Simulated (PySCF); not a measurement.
# One shape, several levels: CH2BNO (SMILES BN=C=O)

Aim: a comparison of 6 runs (SVWN5/STO-3G, SVWN5/3-21G, SVWN5/6-31G*, SVWN5/6-31+G*, SVWN5/6-311+G**, SVWN5/6-311++G(3df,3pd)) of CH2BNO. The job is set up through a Python script.

The results are computed with PySCF 2.14.0.

1 further run of the same task is left out (set aside as unsound or not needed).

### Step 1. The structure to begin with

CH2BNO has 6 atoms, charge 0, and is taken as a singlet. SMILES: `BN=C=O`. Geometry: relaxed at PBE0-D4/def2-TZVP.

Bond lengths: B1–N2 1.404 Å, N2–C3 1.196 Å, C3–O4 1.162 Å, B1–H5 1.195 Å, B1–H6 1.193 Å. Angles: B1–N2–C3 159.7°, N2–C3–O4 176.4°, N2–B1–H5 119.2°, N2–B1–H6 118.7°, H5–B1–H6 122.1°.

### Step 2. A single-point energy at SVWN5/STO-3G (run 1)

File input.py:

```python
from pyscf import gto, dft

molecule = gto.Mole()
molecule.atom = '''
B     -0.888171     1.805444    -0.273443
N      0.428968    -0.373788     0.472621
C      1.264038    -2.473463     0.405157
O      2.133879    -4.488855     0.464117
H     -1.981567     1.811491    -2.250097
H     -0.877778     3.598228     1.094529
'''
molecule.verbose = 3
molecule.charge = 0
molecule.basis = 'sto-3g'
molecule.unit = 'bohr'
molecule.max_memory = 1860
molecule.spin = 0
molecule.build()

calc0 = dft.RKS(molecule, xc='svwn')
calc0.grids.level = 4
calc0.conv_tol = 1e-10
calc0.kernel()
if not calc0.converged:
    calc0 = calc0.newton().run(calc0.mo_coeff, calc0.mo_occ)

e_final = calc0.e_tot
print('E(%s) = %.9f' % ('SVWN5', e_final))
```

On the command line:

```console
$ OMP_NUM_THREADS=1 python input.py
```

The log of the run:

```text
converged SCF energy = -189.947121175628
E(SVWN5) = -189.947121176
```

Wall time 0.98 s (1 thread of AMD EPYC 9R45 (Zen 5), shared host); peak memory 0.14 GiB.

### Step 3. A single-point energy at SVWN5/3-21G (run 2)

File calc.py:

```python
from pyscf import gto, dft

mol = gto.M(
    atom='''
B       -0.470000       0.955400      -0.144700
N        0.227000      -0.197800       0.250100
C        0.668900      -1.308900       0.214400
O        1.129200      -2.375400       0.245600
H       -1.048600       0.958600      -1.190700
H       -0.464500       1.904100       0.579200
''',
    verbose=3,
    basis='3-21g',
    max_memory=1860,
)

mf = dft.RKS(mol, xc='svwn')
mf.grids.level = 4
mf.conv_tol = 1e-10
mf.kernel()
if not mf.converged:
    mf = mf.newton().run(mf.mo_coeff, mf.mo_occ)

e_final = mf.e_tot
print('E = %.10f Eh' % e_final)
```

On the command line:

```console
$ OMP_NUM_THREADS=1 python calc.py
```

The log of the run:

```text
converged SCF energy = -191.473330810198
E = -191.4733308102 Eh
```

It took 1.2 s on 1 thread of AMD EPYC 9R45 (Zen 5), shared host; peak memory 0.16 GiB.

Runs 3 to 5 aren't shown in full; the table further down has their settings and results.

### Step 4. A single-point energy at SVWN5/6-311++G(3df,3pd) (run 6)

File run.py:

```python
from pyscf import gto, dft

system = gto.Mole()
system.atom = '''
B     -0.470000     0.955400    -0.144700
N      0.227000    -0.197800     0.250100
C      0.668900    -1.308900     0.214400
O      1.129200    -2.375400     0.245600
H     -1.048600     0.958600    -1.190700
H     -0.464500     1.904100     0.579200
'''
system.charge = 0
system.basis = '6-311++g(3df,3pd)'
system.verbose = 3
system.max_memory = 1860
system.build()

calc0 = dft.RKS(system)
calc0.xc = 'svwn'
calc0.conv_tol = 1e-10
calc0.grids.level = 4
calc0.kernel()
if not calc0.converged:
    calc0 = calc0.newton().run(calc0.mo_coeff, calc0.mo_occ)

etot = calc0.e_tot
print('E = %.10f Eh' % etot)
```

On the command line:

```console
$ OMP_NUM_THREADS=1 python run.py
```

The log of the run:

```text
converged SCF energy = -192.615159882999
E = -192.6151598830 Eh
```

It took 8.1 s on 1 thread of AMD EPYC 9R45 (Zen 5), shared host; peak memory 1.6 GiB.

### Step 5. The series

```csv
run,level,energy (Eh),dipole moment (D),HOMO energy (eV),LUMO energy (eV),wall time
1,SVWN5/STO-3G,-189.947121,0.33,-4.55,-0.40,0.98 s
2,SVWN5/3-21G,-191.473331,0.32,-6.78,-2.83,1.2 s
3,SVWN5/6-31G* (spherical functions),-192.528279,0.64,-6.89,-2.88,1.8 s
4,SVWN5/6-31+G* (spherical functions),-192.537464,0.93,-7.17,-3.19,2.1 s
5,SVWN5/6-311+G**,-192.599628,0.93,-7.20,-3.25,2.7 s
6,"SVWN5/6-311++G(3df,3pd)",-192.615160,0.88,-7.19,-3.24,8.1 s
```

### Step 6. Summary of results

```
            quantity          value
 run 6: total energy  -192.61516 Eh
run 6: dipole moment         0.88 D
  run 6: HOMO energy       -7.19 eV
  run 6: LUMO energy       -3.24 eV
run 6: HOMO–LUMO gap        3.95 eV
```

The dipole moment (its size) runs from 0.32 D (SVWN5/3-21G) to 0.93 D (SVWN5/6-311+G**). The HOMO–LUMO gap runs from 3.95 eV (SVWN5/6-311+G**) to 4.15 eV (SVWN5/STO-3G). In run 1 the basis is minimal, so the values are rough. All runs together took 17 s, the longest 8.1 s.
